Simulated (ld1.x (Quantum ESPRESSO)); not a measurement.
**Pseudopotential generation for caesium: ultrasoft, PBE**

Aim: build the potential from the settings below, then test how well it stands in for the atom: other configurations, scattering, ghost states and the plane-wave cutoff that it needs.

The numbers are computed with ld1.x (Quantum ESPRESSO) 7.5 (PBE, scalar-relativistic, spin-unpolarised reference atom).

## 1. The atom and the settings

Typed settings, in words:

| Property | Result |
| --- | --- |
| element | caesium (Cs, Z = 55) |
| type | ultrasoft |
| frozen core | [Kr] 4d10 |
| valence charge | 9 |
| reference configuration | 5s2 5p6 5d0 6s0.5 6p0 (charge +0.5) |
| partial waves | 5s (bound): rcut 2.25, rcutus 2.40 bohr; 6s (bound): rcut 2.25, rcutus 2.40 bohr; 5p (bound): rcut 3.15, rcutus 3.90 bohr; 6p (bound, empty): rcut 3.15, rcutus 3.90 bohr; 5d (bound, empty): rcut 2.65, rcutus 3.55 bohr; 5d channel at 0.2 Ry: rcut 2.65, rcutus 3.55 bohr |
| local potential | all-electron potential smoothed inside 1.85 bohr (lloc = -1) |
| core correction | a·sin(br)/r model core, default radius (core density twice the valence density) |
| augmentation charge | built from norm-conserving waves at rcut, not smoothed further |

The nodes and maxima of the atom's own shells, from an earlier all-electron run, set the scale for the radii.

All-electron outer shells of the reference configuration (PBE, scalar-relativistic, ld1.x):

| shell | level (eV) | outermost node (bohr) | outermost maximum (bohr) |
| --- | --- | --- | --- |
| 4p | -163.25 | 0.36 | 0.67 |
| 4d | -76.69 | 0.33 | 0.72 |
| 5s | -29.16 | 0.82 | 1.54 |
| 5p | -15.93 | 0.89 | 1.79 |
| 6s | -3.83 | 2.10 | 4.45 |
| 5d | -2.24 | 1.05 | 3.02 |
| 6p | -2.13 | 2.57 | 6.01 |

## 2. The generation run

Cs.in reads:

```
 &input
   title='Cs', zed=55., rel=1, dft='PBE', iswitch=3,
   config='[Xe] 5d0 6s0.5 6p0',
   nld=3, rlderiv=4.25, eminld=-4.0, emaxld=5.0, deld=0.02
 /
 &inputp
   pseudotype=3, tm=.true., lloc=-1, rcloc=1.85,
   nlcc=.true.,
   file_pseudopw='Cs.UPF', file_wfcaegen='ae.wfc', file_wfcncgen='nc.wfc', file_beta='beta', file_chi='chi', file_wfcusgen='us.wfc'
 /
6
5S  1  0   2.00   0.00  2.25  2.40  0.0
6S  2  0   0.50   0.00  2.25  2.40  0.0
5P  2  1   6.00   0.00  3.15  3.90  0.0
6P  3  1   0.00   0.00  3.15  3.90  0.0
5D  3  2   0.00   0.00  2.65  3.55  0.0
5D  3  2   0.00   0.20  2.65  3.55  0.0
 &test
   configts(1)='5s2 5p6 5d0 6s0.5 6p0'
 /
```

On the command line:

```console
$ ld1.x < Cs.in > Cs.out
```

What the program wrote to Cs.out (without the banner and most projector matrices):

```text
     Program LD1 v.7.5
     --------------------------- All-electron run ----------------------------

     Cs
     scalar relativistic calculation

     atomic number is 55.00
     dft =PBE   lsd =0 sic =0 latt =0  beta=0.20 tr2=1.0E-14
     Exchange-correlation= PBE
                           (   1   4   3   4   0   0   0)
     mesh =1251 r(mesh) = 101.25750 a.u. xmin = -7.00 dx = 0.01250
     1 Ry =  13.60569312 eV, c = 137.03599908

     n l     nl                  e(Ry)          e(Ha)          e(eV)
     1 0     1S 1( 2.00)     -2631.4429     -1315.7214    -35802.6039
     2 0     2S 1( 2.00)      -412.9188      -206.4594     -5618.0469
     2 1     2P 1( 6.00)      -370.4134      -185.2067     -5039.7308
     3 0     3S 1( 2.00)       -85.9858       -42.9929     -1169.8970
     3 1     3P 1( 6.00)       -72.3092       -36.1546      -983.8167
     4 0     4S 1( 2.00)       -16.3707        -8.1853      -222.7341
     4 1     4P 1( 6.00)       -11.9988        -5.9994      -163.2523
     3 2     3D 1(10.00)       -52.2410       -26.1205      -710.7756
     5 0     5S 1( 2.00)        -2.1432        -1.0716       -29.1594
     5 1     5P 1( 6.00)        -1.1706        -0.5853       -15.9271
     4 2     4D 1(10.00)        -5.6365        -2.8183       -76.6887
     5 2     5D 1( 0.00)        -0.1644        -0.0822        -2.2364
     6 0     6S 1( 0.50)        -0.2818        -0.1409        -3.8339
     6 1     6P 1( 0.00)        -0.1568        -0.0784        -2.1340

     final scf error:  9.1E-15 reached in  21 iterations

     Etot =  -15573.759516 Ry,   -7786.879758 Ha, -211891.792741 eV

     Ekin =   16409.236743 Ry,    8204.618372 Ha,  223259.039514 eV
     Encl =  -37678.221943 Ry,  -18839.110971 Ha, -512638.325175 eV
     Eh   =    6079.118475 Ry,    3039.559237 Ha,   82710.620424 eV
     Exc  =    -383.892791 Ry,    -191.946395 Ha,   -5223.127505 eV

     normalization and overlap integrals

     s(1S/1S) =  1.000000  <r> =   0.0261  <r2> =    0.0009  r(max) =   0.0169
     s(2S/2S) =  1.000000  <r> =   0.1121  <r2> =    0.0148  r(max) =   0.0947
     s(2P/2P) =  1.000000  <r> =   0.0982  <r2> =    0.0118  r(max) =   0.0765
     s(3S/3S) =  1.000000  <r> =   0.2990  <r2> =    0.1022  r(max) =   0.2739
     s(3P/3P) =  1.000000  <r> =   0.2970  <r2> =    0.1023  r(max) =   0.2672
     s(4S/4S) =  1.000000  <r> =   0.6947  <r2> =    0.5447  r(max) =   0.6409
     s(4P/4P) =  1.000000  <r> =   0.7394  <r2> =    0.6221  r(max) =   0.6738
     s(3D/3D) =  1.000000  <r> =   0.2736  <r2> =    0.0884  r(max) =   0.2215
     s(5S/5S) =  1.000000  <r> =   1.7403  <r2> =    3.4145  r(max) =   1.5375
     s(5P/5P) =  1.000000  <r> =   2.0813  <r2> =    4.9421  r(max) =   1.7863
     s(4D/4D) =  1.000000  <r> =   0.8366  <r2> =    0.8151  r(max) =   0.7172
     s(5D/5D) =  1.000000  <r> =   4.5015  <r2> =   25.0879  r(max) =   3.0197
     s(6S/6S) =  1.000000  <r> =   5.2111  <r2> =   30.7532  r(max) =   4.4489
     s(6P/6P) =  1.000000  <r> =   7.0113  <r2> =   55.5805  r(max) =   6.0054

     ------------------------ End of All-electron run ------------------------

     --------------------- Generating US pseudopotential ---------------------

      Generating local potential from pseudized AE potential:
      Matching radius rcloc =   1.8500

      Local pseudo, rcloc= 1.855 Estimated cut-off energy=     7.15 Ry

      Computing core charge for nlcc:

       r > 1.26 : true rho core
       r < 1.26 : rho core = a sin(br)/r    a=  10.65  b=   2.16

      Integrated core pseudo-charge :   7.89

      Wfc   5S  rcut= 2.265  Using Troullier-Martins method
      Wfc-us  5S rcutus= 2.381  Estimated cut-off energy=     9.27 Ry

      Wfc   6S  rcut= 2.265  Using Troullier-Martins method
      Wfc-us  6S rcutus= 2.381  Estimated cut-off energy=    17.27 Ry

      Wfc   5P  rcut= 3.135  Using Troullier-Martins method
      Wfc-us  5P rcutus= 3.926  Estimated cut-off energy=     5.68 Ry

      Wfc   6P  rcut= 3.135  Using Troullier-Martins method
      Wfc-us  6P rcutus= 3.926  Estimated cut-off energy=    10.71 Ry

      Wfc   5D  rcut= 2.632  Using Troullier-Martins method
      Wfc-us  5D rcutus= 3.553  Estimated cut-off energy=     8.87 Ry

      Wfc   5D  rcut= 2.632  Using Troullier-Martins method
      Wfc-us  5D rcutus= 3.553  Estimated cut-off energy=    10.19 Ry

     ------------------- End of pseudopotential generation -------------------

     [... the all-electron block is printed once more ...]


     Computing logarithmic derivative in   4.25858
     Computing logarithmic derivative in   4.25858
     Computing the partial wave expansion
     R is outside the sphere for l=    0 j= 0.00
     R is outside the sphere for l=    0 j= 0.00
     R is outside the sphere for l=    1 j= 0.00
     R is outside the sphere for l=    1 j= 0.00
     R is outside the sphere for l=    2 j= 0.00
     R is outside the sphere for l=    2 j= 0.00

     ---------------------- Testing the pseudopotential ----------------------

     Cs
     scalar relativistic calculation

     atomic number is 55.00   valence charge is  9.00
     dft =PBE   lsd =0 sic =0 latt =0  beta=0.20 tr2=1.0E-14
     mesh =1251 r(mesh) = 101.25750 xmin = -7.00 dx = 0.01250

     n l     nl             e AE (Ry)        e PS (Ry)    De AE-PS (Ry)
     1 0     5S   1( 2.00)       -2.14318       -2.16757        0.02440  !
     2 1     5P   1( 6.00)       -1.17062       -1.19289        0.02227  !
     3 2     5D   1( 0.00)       -0.16437       -0.17852        0.01415  !
     2 0     6S   1( 0.50)       -0.28179       -0.24873       -0.03306  !
     3 1     6P   1( 0.00)       -0.15685       -0.14693       -0.00992  !

     eps = 1.7E-15  iter = 14

     Etot =  -15573.759516 Ry,   -7786.879758 Ha, -211891.792741 eV
     Etotps =   -52.723319 Ry,     -26.361660 Ha,    -717.337299 eV

     Ekin =       6.900664 Ry,       3.450332 Ha,      93.888321 eV
     Encl =     -82.772109 Ry,     -41.386055 Ha,   -1126.171917 eV
     Ehrt =      30.705764 Ry,      15.352882 Ha,     417.773204 eV
     Ecxc =     -19.507402 Ry,      -9.753701 Ha,    -265.411719 eV
     (Ecc =     -11.756533 Ry,      -5.878266 Ha,    -159.955780 eV)
     Epseu=      11.949763 Ry,       5.974882 Ha,     162.584811 eV

     ---------------------- End of pseudopotential test ----------------------
```

Wall time 1.6 s (1 thread of Neoverse-V2, shared host). (Generation and the later configuration tests together.)

All-electron and pseudo partial waves u(r) = r·R(r), from the program's wave files:

```tsv
r (bohr)	5s AE	5s PS	5d AE	5d PS
0.195	0.2862	0.2862	0.1070	0.0008
0.390	-0.1869	0.5496	-0.0669	0.0062
0.585	-0.4571	0.7704	-0.1751	0.0200
0.780	-0.1085	0.9343	-0.1441	0.0447
0.975	0.3527	1.0339	-0.0459	0.0810
1.170	0.6833	1.0698	0.0665	0.1279
1.365	0.8503	1.0488	0.1698	0.1825
1.560	0.8913	0.9835	0.2564	0.2409
1.755	0.8515	0.8888	0.3250	0.2987
1.950	0.7679	0.7795	0.3769	0.3517
2.145	0.6662	0.6681	0.4145	0.3964
2.340	0.5624	0.5624	0.4406	0.4307
2.535	0.4653	0.4653	0.4575	0.4542
2.730	0.3792	0.3792	0.4672	0.4676
2.925	0.3056	0.3056	0.4714	0.4729
3.120	0.2441	0.2441	0.4716	0.4726
3.315	0.1937	0.1937	0.4687	0.4690
3.510	0.1528	0.1528	0.4635	0.4636
3.705	0.1200	0.1200	0.4566	0.4566
3.900	0.0939	0.0939	0.4482	0.4482
4.095	0.0733	0.0733	0.4387	0.4387
4.290	0.0570	0.0570	0.4283	0.4283
4.485	0.0443	0.0443	0.4173	0.4173
4.680	0.0343	0.0343	0.4057	0.4057
4.875	0.0265	0.0265	0.3938	0.3938
5.070	0.0205	0.0205	0.3816	0.3816
```

(Part 1 of 2 ends here.)
